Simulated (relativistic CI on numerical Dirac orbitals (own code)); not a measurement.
# Rf⁺: one ion under different settings

Aim: see what numerical and physical settings do to the SCF, the total energy and the lowest levels of Rf⁺.

The numbers are computed with relativistic CI on numerical Dirac orbitals (own code) version 3 (Dirac-Coulomb-Breit CI, KLI orbitals optimised for each configuration, model QED (radiative potential, 1s self-energy scaled to tabulated hydrogen-like ionisation energies), numerical settings as typed), except any that are marked as measured or tabulated.

**1. What is computed**

- ion: Rf⁺ (Rf II)
- nuclear charge: 104
- electrons: 103
- isotope: A = 267

**2. The usual input**

The run's settings:

```ini
atom Rf  Z=104  charge=1  electrons=103
nucleus A=267  rms_radius_fm=5.9532
hamiltonian dirac-coulomb  breit=on  qed=on  c_scale=1
orbitals kli  potential=per-configuration
slater_scale 1
correlation none
mixing on
grid step=0.0125 r_max=161.8
scf mixing=0.4 start=green max_iterations=150 tolerance=2e-08 node_fill=0.05
configurations
  [Rn] 5f14 6d 7s2
  [Rn] 5f14 6d2 7s
  [Rn] 5f14 6d3
  [Rn] 5f14 6d 7s 7p
  [Rn] 5f14 7s2 7p
end
```

Run with:

```console
$ python run_levels.py task.json out
```

One command runs all members of the session, one after another, from task.json.

The program writes no log. Results of the run, from its result record (rounded, main fields):

```text
status: converged
levels [i, E_cm, J2, conf, term, w_term, w_jj]:
  - [0, 0, 3, "6d 7s2", "2D", 0.8768, 0.8768]
  - [1, 5012.1442, 5, "6d 7s2", "2D", 0.8337, 0.8337]
  - [2, 12676.844, 3, "6d2 7s", "4F", 0.9688, 0.7827]
  - [3, 14293.245, 5, "6d2 7s", "4F", 0.9632, 0.5276]
  - [4, 14885.306, 1, "7s2 7p", "2P*", 0.8418, 0.8418]
  - [5, 16679.528, 7, "6d2 7s", "4F", 0.9859, 0.8836]
  - [6, 19620.592, 9, "6d2 7s", "4F", 0.9721, 0.6536]
  - [7, 22180.734, 3, "6d 7s 7p", "4F*", 0.8497, 0.9603]
  - [8, 22791.41, 1, "6d2 7s", "4P", 0.972, 0.5592]
  - [9, 23875.896, 3, "6d2 7s", "4P", 0.9748, 0.9604]
  - [10, 24445.394, 5, "6d2 7s", "4P", 0.7954, 0.6621]
  - [11, 26440.421, 5, "6d 7s 7p", "4F*", 0.792, 0.667]
  - [12, 28491.628, 3, "6d2 7s", "2D", 0.4874, 0.5941]
  - [13, 28605.087, 5, "6d2 7s", "2F", 0.7003, 0.5511]
  - "... 16 more rows left out ..."
total_energy [Ha]: -38590.186247
n_levels_all: 62
overlap: 2.53873e-11
scf_iterations: [13, 13, 13, 13, 13]
orbital_energies [Ha]: {"1s": -5768.48, "2s": -1131.65, "2p1/2": -1097.96, "2p3/2": -834.359, "3s": -296.747, "3p1/2": -280.809, "3p3/2": -218.195, "3d3/2": -193.297, "3d5/2": -181.669, "4s": -81.2702, "4p1/2": -73.7146, "4p3/2": -56.3998, "4d3/2": -44.5806, "4d5/2": -41.5804, "4f5/2": -26.0321, "4f7/2": -25.1807, "5s": -19.4895, "5p1/2": -16.2883, "5p3/2": -11.7043, "5d3/2": -7.0397, "5d5/2": -6.37253, "5f5/2": -1.15402, "5f7/2": -1.04614, "6s": -3.27055, "6p1/2": -2.26802, "6p3/2": -1.50951, "6d3/2": -0.510757, "6d5/2": -0.471744, "7s": -0.605835}
configurations [conf, odd, states, E_av_Ha, breit_Ha, qed_Ha]:
  - ["6d 7s2", 0, 10, -38692.44394, 59.49, 42.8]
  - ["6d2 7s", 0, 90, -38692.35229, 59.49, 42.8]
  - ["6d3", 0, 120, -38692.22987, 59.49, 42.8]
  - ["6d 7s 7p", 1, 120, -38692.26618, 59.49, 42.8]
  - ["7s2 7p", 1, 6, -38692.33965, 59.49, 42.8]
scf_steps of the first configuration [iteration, E_Ha, residual, outer_eigenvalue_Ha]:
  - [1, -38646.40703, 2.74, -0.9397]
  - [2, -38688.18113, 1.16, -0.5816]
  - [3, -38691.5419, 0.523, -0.579]
  - [4, -38692.39452, 0.15, -0.6009]
  - [5, -38692.43476, 0.0238, -0.602]
  - [6, -38692.44312, 0.00459, -0.6044]
  - [7, -38692.44366, 0.00125, -0.6053]
  - [8, -38692.44417, 0.00118, -0.6058]
  - [9, -38692.44395, 6.9e-05, -0.6058]
  - [10, -38692.44395, 2.09e-05, -0.6058]
  - [11, -38692.44394, 2.48e-06, -0.6058]
  - [12, -38692.44394, 4.4e-08, -0.6058]
  - [13, -38692.44394, 1.03e-08, -0.6058]
```

Run time: 1.4 s. Hardware: 1 thread, shared host.

**3. Iteration limit 30, grid step 0.02**

Settings: those of step 2 with these lines changed.

```diff
@@ -7,4 +7,4 @@
 mixing on
-grid step=0.0125 r_max=161.8
-scf mixing=0.4 start=green max_iterations=150 tolerance=2e-08 node_fill=0.05
+grid step=0.02 r_max=161.8
+scf mixing=0.4 start=green max_iterations=30 tolerance=2e-08 node_fill=0.05
 configurations
```

From the record:

```text
status: converged
levels [i, E_cm, J2, conf, term, w_term]:
  - [0, 0, 3, "6d 7s2", "2D", 0.8768]
  - [1, 5012.1434, 5, "6d 7s2", "2D", 0.8337]
  - [2, 12676.847, 3, "6d2 7s", "4F", 0.9688]
  - [3, 14293.248, 5, "6d2 7s", "4F", 0.9632]
  - [4, 14885.297, 1, "7s2 7p", "2P*", 0.8418]
  - [5, 16679.531, 7, "6d2 7s", "4F", 0.9859]
  - [6, 19620.594, 9, "6d2 7s", "4F", 0.9721]
  - [7, 22180.73, 3, "6d 7s 7p", "4F*", 0.8497]
  - "... 22 more rows left out ..."
total_energy [Ha]: -38590.18594
n_levels_all: 62
overlap: 6.30045e-10
scf_iterations: [13, 13, 13, 13, 13]
orbital_energies [Ha]: {"1s": -5768.47, "2s": -1131.65, "2p1/2": -1097.96, "2p3/2": -834.359, "3s": -296.747, "3p1/2": -280.809, "3p3/2": -218.195, "3d3/2": -193.297, "3d5/2": -181.669, "4s": -81.2702, "4p1/2": -73.7146, "4p3/2": -56.3998, "4d3/2": -44.5806, "4d5/2": -41.5804, "4f5/2": -26.0321, "4f7/2": -25.1807, "5s": -19.4895, "5p1/2": -16.2883, "5p3/2": -11.7043, "5d3/2": -7.0397, "5d5/2": -6.37253, "5f5/2": -1.15402, "5f7/2": -1.04614, "6s": -3.27055, "6p1/2": -2.26802, "6p3/2": -1.50951, "6d3/2": -0.510757, "6d5/2": -0.471744, "7s": -0.605835}
configurations [conf, odd, states, E_av_Ha, breit_Ha, qed_Ha]:
  - ["6d 7s2", 0, 10, -38692.44352, 59.49, 42.8]
  - ["6d2 7s", 0, 90, -38692.35187, 59.49, 42.8]
  - ["6d3", 0, 120, -38692.22944, 59.49, 42.8]
  - ["6d 7s 7p", 1, 120, -38692.26576, 59.49, 42.8]
  - ["7s2 7p", 1, 6, -38692.33923, 59.49, 42.8]
scf_steps of the first configuration [iteration, E_Ha, residual, outer_eigenvalue_Ha]:
  - [1, -38646.40662, 2.74, -0.9397]
  - [2, -38688.18071, 1.16, -0.5816]
  - [3, -38691.5414, 0.523, -0.579]
  - [4, -38692.39322, 0.151, -0.6009]
  - [5, -38692.43429, 0.0238, -0.602]
  - [6, -38692.4427, 0.00475, -0.6044]
  - [7, -38692.44322, 0.00129, -0.6053]
  - [8, -38692.44375, 0.00119, -0.6058]
  - [9, -38692.44353, 6.82e-05, -0.6058]
  - [10, -38692.44352, 2.09e-05, -0.6058]
  - [11, -38692.44351, 2.31e-06, -0.6058]
  - [12, -38692.44352, 4.94e-08, -0.6058]
  - [13, -38692.44352, 1.09e-08, -0.6058]
```

Run time: 0.85 s. Hardware: 1 thread, shared host.

**4. Speed-of-light factor 1.25, node fill 0.5**

The run's settings:

```ini
atom Rf  Z=104  charge=1  electrons=103
nucleus A=267  rms_radius_fm=5.9532
hamiltonian dirac-coulomb  breit=on  qed=on  c_scale=1.25
orbitals kli  potential=per-configuration
slater_scale 1
correlation none
mixing on
grid step=0.0125 r_max=161.8
scf mixing=0.4 start=green max_iterations=150 tolerance=2e-08 node_fill=0.5
configurations
  [Rn] 5f14 6d 7s2
  [Rn] 5f14 6d2 7s
  [Rn] 5f14 6d3
  [Rn] 5f14 6d 7s 7p
  [Rn] 5f14 7s2 7p
end
```

From the record:

```text
status: converged
levels [i, E_cm, J2, conf, term, w_term]:
  - [0, 0, 3, "6d2 7s", "4F", 0.558]
  - [1, 2111.8075, 5, "6d2 7s", "4F", 0.7826]
  - [2, 2721.6989, 3, "6d2 7s", "4F", 0.4219]
  - [3, 5043.8775, 7, "6d2 7s", "4F", 0.981]
  - [4, 5544.5461, 5, "6d 7s2", "2D", 0.3988]
  - [5, 7860.352, 9, "6d2 7s", "4F", 0.9638]
  - [6, 10684.18, 1, "6d2 7s", "4P", 0.7334]
  - [7, 11674.215, 3, "6d3", "4F", 0.6937]
  - "... 22 more rows left out ..."
total_energy [Ha]: -36684.406806
n_levels_all: 62
overlap: 2.37895e-11
scf_iterations: [14, 13, 13, 13, 13]
orbital_energies [Ha]: {"1s": -5307.93, "2s": -997.252, "2p1/2": -966.854, "2p3/2": -827.947, "3s": -261.363, "3p1/2": -246.85, "3p3/2": -214.165, "3d3/2": -189.961, "3d5/2": -182.676, "4s": -70.9597, "4p1/2": -64.0859, "4p3/2": -55.0829, "4d3/2": -43.5564, "4d5/2": -41.69, "4f5/2": -26.1968, "4f7/2": -25.6465, "5s": -16.6357, "5p1/2": -13.7597, "5p3/2": -11.411, "5d3/2": -6.85945, "5d5/2": -6.44598, "5f5/2": -1.21881, "5f7/2": -1.14781, "6s": -2.70221, "6p1/2": -1.84862, "6p3/2": -1.48246, "6d3/2": -0.51392, "6d5/2": -0.489537, "7s": -0.554607}
configurations [conf, odd, states, E_av_Ha, breit_Ha, qed_Ha]:
  - ["6d 7s2", 0, 10, -36747.75258, 34.83, 28.57]
  - ["6d2 7s", 0, 90, -36747.74037, 34.83, 28.57]
  - ["6d3", 0, 120, -36747.68977, 34.83, 28.57]
  - ["6d 7s 7p", 1, 120, -36747.61957, 34.83, 28.57]
  - ["7s2 7p", 1, 6, -36747.60247, 34.83, 28.57]
scf_steps of the first configuration [iteration, E_Ha, residual, outer_eigenvalue_Ha]:
  - [1, -36720.75899, 2.34, -0.7734]
  - [2, -36746.37759, 0.829, -0.5087]
  - [3, -36747.46169, 0.399, -0.5185]
  - [4, -36747.81598, 0.164, -0.5393]
  - [5, -36747.7299, 0.0153, -0.55]
  - [6, -36747.75168, 0.00224, -0.5534]
  - [7, -36747.75495, 0.00167, -0.554]
  - [8, -36747.75331, 0.000708, -0.5545]
  - [9, -36747.75279, 0.000186, -0.5546]
  - [10, -36747.75258, 6.03e-06, -0.5546]
  - [11, -36747.75258, 6.16e-07, -0.5546]
  - [12, -36747.75258, 5.22e-08, -0.5546]
  - [13, -36747.75258, 3.78e-08, -0.5546]
  - [14, -36747.75258, 5.46e-09, -0.5546]
```

Wall time 1.4 s (1 thread, shared host).

With a scaled speed of light this is not the real ion; the QED potentials keep the true α and change only through the orbitals.

**5. Node fill 0.5, QED terms off**

Settings: those of step 4 with these lines changed.

```diff
@@ -2,3 +2,3 @@
 nucleus A=267  rms_radius_fm=5.9532
-hamiltonian dirac-coulomb  breit=on  qed=on  c_scale=1.25
+hamiltonian dirac-coulomb  breit=on  qed=off  c_scale=1
 orbitals kli  potential=per-configuration
```

From the record:

```text
status: converged
levels [i, E_cm, J2, conf, term, w_term]:
  - [0, 0, 3, "6d 7s2", "2D", 0.8775]
  - [1, 6205.4897, 5, "6d 7s2", "2D", 0.8175]
  - [2, 12387.684, 3, "6d2 7s", "4F", 0.9525]
  - [3, 14490.88, 5, "6d2 7s", "4F", 0.9359]
  - [4, 14751.706, 1, "7s2 7p", "2P*", 0.8368]
  - [5, 17618.732, 7, "6d2 7s", "4F", 0.9799]
  - [6, 21261.782, 9, "6d2 7s", "4F", 0.9471]
  - [7, 21519.827, 3, "6d 7s 7p", "4F*", 0.8492]
  - "... 22 more rows left out ..."
total_energy [Ha]: -38632.909069
n_levels_all: 62
overlap: 2.05453e-11
scf_iterations: [13, 13, 13, 13, 13]
orbital_energies [Ha]: {"1s": -5762.93, "2s": -1128.61, "2p1/2": -1094.55, "2p3/2": -831.488, "3s": -295.329, "3p1/2": -279.274, "3p3/2": -216.88, "3d3/2": -191.851, "3d5/2": -180.3, "4s": -80.6334, "4p1/2": -73.0422, "4p3/2": -55.8248, "4d3/2": -43.9842, "4d5/2": -41.0137, "4f5/2": -25.4753, "4f7/2": -24.6377, "5s": -19.2727, "5p1/2": -16.0705, "5p3/2": -11.5484, "5d3/2": -6.89267, "5d5/2": -6.23594, "5f5/2": -1.05594, "5f7/2": -0.95181, "6s": -3.18647, "6p1/2": -2.19157, "6p3/2": -1.45324, "6d3/2": -0.476548, "6d5/2": -0.440836, "7s": -0.580742}
configurations [conf, odd, states, E_av_Ha, breit_Ha, qed_Ha]:
  - ["6d 7s2", 0, 10, -38692.20593, 59.34, 0]
  - ["6d2 7s", 0, 90, -38692.11497, 59.34, 0]
  - ["6d3", 0, 120, -38691.99382, 59.33, 0]
  - ["6d 7s 7p", 1, 120, -38692.02899, 59.34, 0]
  - ["7s2 7p", 1, 6, -38692.10242, 59.34, 0]
scf_steps of the first configuration [iteration, E_Ha, residual, outer_eigenvalue_Ha]:
  - [1, -38646.40703, 2.89, -0.9397]
  - [2, -38688.79383, 1.21, -0.5696]
  - [3, -38691.503, 0.543, -0.5603]
  - [4, -38692.2855, 0.112, -0.5791]
  - [5, -38692.17157, 0.0279, -0.5767]
  - [6, -38692.20203, 0.00413, -0.5792]
  - [7, -38692.20579, 0.000843, -0.5803]
  - [8, -38692.20749, 0.00157, -0.5807]
  - [9, -38692.20609, 0.000163, -0.5807]
  - [10, -38692.20597, 3.87e-05, -0.5807]
  - [11, -38692.20592, 7.55e-06, -0.5807]
  - [12, -38692.20593, 2.34e-08, -0.5807]
  - [13, -38692.20593, 1.5e-08, -0.5807]
```

Run time: 1.3 s. Hardware: 1 thread, shared host.

[end of part 1 of 2]
